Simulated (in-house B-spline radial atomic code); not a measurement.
# Ce⁵²⁺: excited configurations

How much energy does it take to promote electrons of Ce⁵²⁺ to other shells? Each configuration is solved by itself and compared with the reference.

Method: Dirac-Hartree-Fock, average of configuration, Fermi nucleus, basis-set limit. Code: in-house B-spline radial atomic code version 1.

## (1) Starting point

| Quantity | Value |
| --- | --- |
| element | cerium (Z = 58) |
| charge | +52 |
| electrons | 6 |
| configuration | [He] 2s2 2p2 |
| Hamiltonian | Dirac-Coulomb |
| nucleus | Fermi, rms radius 4.877 fm |

Outer shells as boxes (Hund's rule):

[He] 2s2 2p2
```
[He] core
2s [↑↓]
2p [↑ ][↑ ][  ]
```

The boxes draw the filling by Hund's rule, which heavy ions in jj coupling don't follow; these runs average over all states of the configuration.

Input settings:

```ini
Z = 58
electrons = 6.0
configuration = [He] 2s2 2p2
hamiltonian = dirac
method = hf
spin_polarised = False
nucleus = fermi
rms_radius = 4.8771
mass_number = 140
atomic_mass = 139.905448433
speed_of_light = 137.035999084
```

The reference is known from an earlier run: -5088.106611 hartree in all. Up to eight levels, counted from the top:

| orbital | occupation | energy (eV) | <r> (bohr) |
| --- | --- | --- | --- |
| 1s1/2 | 2 | -45563.1 | 0.02447 |
| 2s1/2 | 2 | -10754.5 | 0.1004 |
| 2p1/2 | 0.666667 | -10577.9 | 0.08356 |
| 2p3/2 | 1.33333 | -10083.4 | 0.08908 |

## (2) [He] 2s2 2p1 5d1

The settings differ from step 1 so:

```diff
@@ -2,3 +2,3 @@
 electrons = 6.0
-configuration = [He] 2s2 2p2
+configuration = [He] 2s2 2p1 5d1
 hamiltonian = dirac
```

Main fields of the result record, rounded:

```text
status: converged
iterations: 7
energy [hartree]: {"total": -4768.44670258, "kinetic": 5253.32202132, "nuclear": -10173.6691507, "coulomb": 205.20177697, "exact_exchange": -53.3013501945}
breit [hartree]: {"gaunt": 3.797054, "retardation": -0.1597009, "frequency_dependence": -0.01024295}
qed [hartree]: {"self_energy": 5.433281, "uehling": -0.8207762, "wichmann_kroll": 0.02193861}
recoil [hartree]: 0.01763151
total_with_corrections [hartree]: -4760.16751715
orbitals [hartree, bohr; first row names the columns]:
  - ["name", "occ", "eps", "<r>"]
  - ["1s1/2", 2.0, -1685.7548, 0.024451]
  - ["2s1/2", 2.0, -401.79604, 0.099837]
  - ["2p1/2", 0.33333, -396.8218, 0.08296]
  - ["2p3/2", 0.66667, -378.39303, 0.088417]
  - ["5d3/2", 0.4, -57.094725, 0.63862]
  - ["5d5/2", 0.6, -56.784444, 0.64258]
sum_r [bohr^k]: {"-1": 175.4146, "1": 0.9761681, "2": 0.5008738}
energy_minus_base [hartree]: 319.659908
energy_minus_base_with_corrections [hartree]: 319.274985
```

Wall time 0.33 s (1 thread, shared host).

energy_minus_base is the energy less that of the reference run.

## (3) [He] 2s2 2p1 5g1

The settings differ from step 2 so:

```diff
@@ -2,3 +2,3 @@
 electrons = 6.0
-configuration = [He] 2s2 2p1 5d1
+configuration = [He] 2s2 2p1 5g1
 hamiltonian = dirac
```

Main fields:

```text
status: converged
iterations: 7
energy [hartree]: {"total": -4767.84185244, "kinetic": 5252.11553683, "nuclear": -10171.9847549, "coulomb": 205.253173164, "exact_exchange": -53.2258075618}
breit [hartree]: {"gaunt": 3.792273, "retardation": -0.1585491, "frequency_dependence": -0.01033896}
qed [hartree]: {"self_energy": 5.433271, "uehling": -0.8208243, "wichmann_kroll": 0.02193987}
recoil [hartree]: 0.01763786
total_with_corrections [hartree]: -4759.56644326
orbitals [hartree, bohr; first row names the columns]:
  - ["name", "occ", "eps", "<r>"]
  - ["1s1/2", 2.0, -1685.7851, 0.024451]
  - ["2s1/2", 2.0, -401.72666, 0.099816]
  - ["2p1/2", 0.33333, -396.77892, 0.082941]
  - ["2p3/2", 0.66667, -378.34138, 0.088395]
  - ["5g7/2", 0.44444, -56.350674, 0.5161]
  - ["5g9/2", 0.55556, -56.266022, 0.51741]
sum_r [bohr^k]: {"-1": 175.3856, "1": 0.8519382, "2": 0.3257141}
energy_minus_base [hartree]: 320.264759
energy_minus_base_with_corrections [hartree]: 319.876059
```

Wall time 0.35 s (1 thread, shared host).

## (4) Configuration [He] 2s1 2p2 6g1

The settings differ from step 3 so:

```diff
@@ -2,3 +2,3 @@
 electrons = 6.0
-configuration = [He] 2s2 2p1 5g1
+configuration = [He] 2s1 2p2 6g1
 hamiltonian = dirac
```

Main fields:

```text
status: converged
iterations: 7
energy [hartree]: {"total": -4732.03200188, "kinetic": 5186.21640894, "nuclear": -10071.2515259, "coulomb": 199.087328952, "exact_exchange": -46.0842138718}
breit [hartree]: {"gaunt": 3.898696, "retardation": -0.2136012, "frequency_dependence": -0.02797939}
qed [hartree]: {"self_energy": 5.116565, "uehling": -0.7735112, "wichmann_kroll": 0.02069743}
recoil [hartree]: 0.01644744
total_with_corrections [hartree]: -4723.99468738
orbitals [hartree, bohr; first row names the columns]:
  - ["name", "occ", "eps", "<r>"]
  - ["1s1/2", 2.0, -1684.8336, 0.024468]
  - ["2s1/2", 1.0, -402.7137, 0.099833]
  - ["2p1/2", 0.66667, -396.06073, 0.08305]
  - ["2p3/2", 1.3333, -377.62283, 0.088531]
  - ["6g7/2", 0.44444, -39.1376, 0.8262]
  - ["6g9/2", 0.55556, -39.088563, 0.82765]
sum_r [bohr^k]: {"-1": 173.6484, "1": 1.149182, "2": 0.8014397}
energy_minus_base [hartree]: 356.074609
energy_minus_base_with_corrections [hartree]: 355.447814
```

Run time: 0.35 s. Hardware: 1 thread, shared host.

## (5) Run with [He] 2s1 2p3

The settings differ from step 4 so:

```diff
@@ -2,3 +2,3 @@
 electrons = 6.0
-configuration = [He] 2s1 2p2 6g1
+configuration = [He] 2s1 2p3
 hamiltonian = dirac
```

Main fields:

```text
status: converged
iterations: 7
energy [hartree]: {"total": -5068.14195942, "kinetic": 5542.01381909, "nuclear": -10811.202717, "coulomb": 253.732995416, "exact_exchange": -52.6860569237}
breit [hartree]: {"gaunt": 4.391179, "retardation": -0.2984298, "frequency_dependence": -0.04246159}
qed [hartree]: {"self_energy": 5.132679, "uehling": -0.7732432, "wichmann_kroll": 0.02069711}
recoil [hartree]: 0.01675648
total_with_corrections [hartree]: -5059.69478257
orbitals [hartree, bohr; first row names the columns]:
  - ["name", "occ", "eps", "<r>"]
  - ["1s1/2", 2.0, -1672.8532, 0.024488]
  - ["2s1/2", 1.0, -395.57169, 0.10038]
  - ["2p1/2", 1.0, -387.38853, 0.083674]
  - ["2p3/2", 2.0, -369.21417, 0.089221]
sum_r [bohr^k]: {"-1": 186.4062, "1": 0.411469, "2": 0.04129018}
energy_minus_base [hartree]: 19.9646516
energy_minus_base_with_corrections [hartree]: 19.7477192
```

It took 0.18 s on 1 thread, shared host.

## (6) Run with [He] 2s2 2p1 6s1

The settings differ from step 5 so:

```diff
@@ -2,3 +2,3 @@
 electrons = 6.0
-configuration = [He] 2s1 2p3
+configuration = [He] 2s2 2p1 6s1
 hamiltonian = dirac
```

Main fields:

```text
status: converged
iterations: 7
energy [hartree]: {"total": -4752.30279503, "kinetic": 5238.58040379, "nuclear": -10139.2584141, "coulomb": 201.681748265, "exact_exchange": -53.3065329961}
breit [hartree]: {"gaunt": 3.803581, "retardation": -0.1602695, "frequency_dependence": -0.01022229}
qed [hartree]: {"self_energy": 5.444806, "uehling": -0.822396, "wichmann_kroll": 0.02198122}
recoil [hartree]: 0.01757645
total_with_corrections [hartree]: -4744.00773789
orbitals [hartree, bohr; first row names the columns]:
  - ["name", "occ", "eps", "<r>"]
  - ["1s1/2", 2.0, -1686.4592, 0.024451]
  - ["2s1/2", 2.0, -402.50229, 0.099822]
  - ["2p1/2", 0.33333, -397.52775, 0.082951]
  - ["2p3/2", 0.66667, -379.09605, 0.088406]
  - ["6s1/2", 1.0, -40.764598, 0.9743]
sum_r [bohr^k]: {"-1": 174.8214, "1": 1.309432, "2": 1.095738}
energy_minus_base [hartree]: 335.803816
energy_minus_base_with_corrections [hartree]: 335.434764
```

Run time: 0.23 s. Hardware: 1 thread, shared host.

## (7) Energies above the reference

| net move | configuration | energy above the reference (eV) | with Breit, QED, recoil (eV) | largest <r> (bohr) |
| --- | --- | --- | --- | --- |
| 2s → 2p | [He] 2s1 2p3 | 543.27 | 537.36 | 0.100 |
| 2p → 5d | [He] 2s2 2p1 5d1 | 8698.39 | 8687.91 | 0.643 |
| 2p → 5g | [He] 2s2 2p1 5g1 | 8714.85 | 8704.27 | 0.517 |
| 2p → 6s | [He] 2s2 2p1 6s1 | 9137.69 | 9127.64 | 0.974 |
| 2s → 6g | [He] 2s1 2p2 6g1 | 9689.28 | 9672.23 | 0.828 |

Quantum defects of the promoted electron, δ = n − ζ/√(−2ε) with ζ = 53 and ε its orbital energy in hartree:

| promotion | δ |
| --- | --- |
| 2p → 5d | 0.032 |
| 2p → 5g | 0.005 |
| 2p → 6s | 0.130 |
| 2s → 6g | 0.007 |

**Reading.** At the bottom stands 2s → 2p (543.27 eV), at the top 2s → 6g (9689.28 eV). Of those tabulated, the defect is largest for 6s (0.13) and least for 5g (0.01); at this charge much of the defect is relativistic. These are averages over configurations, without correlation, not spectroscopic levels.
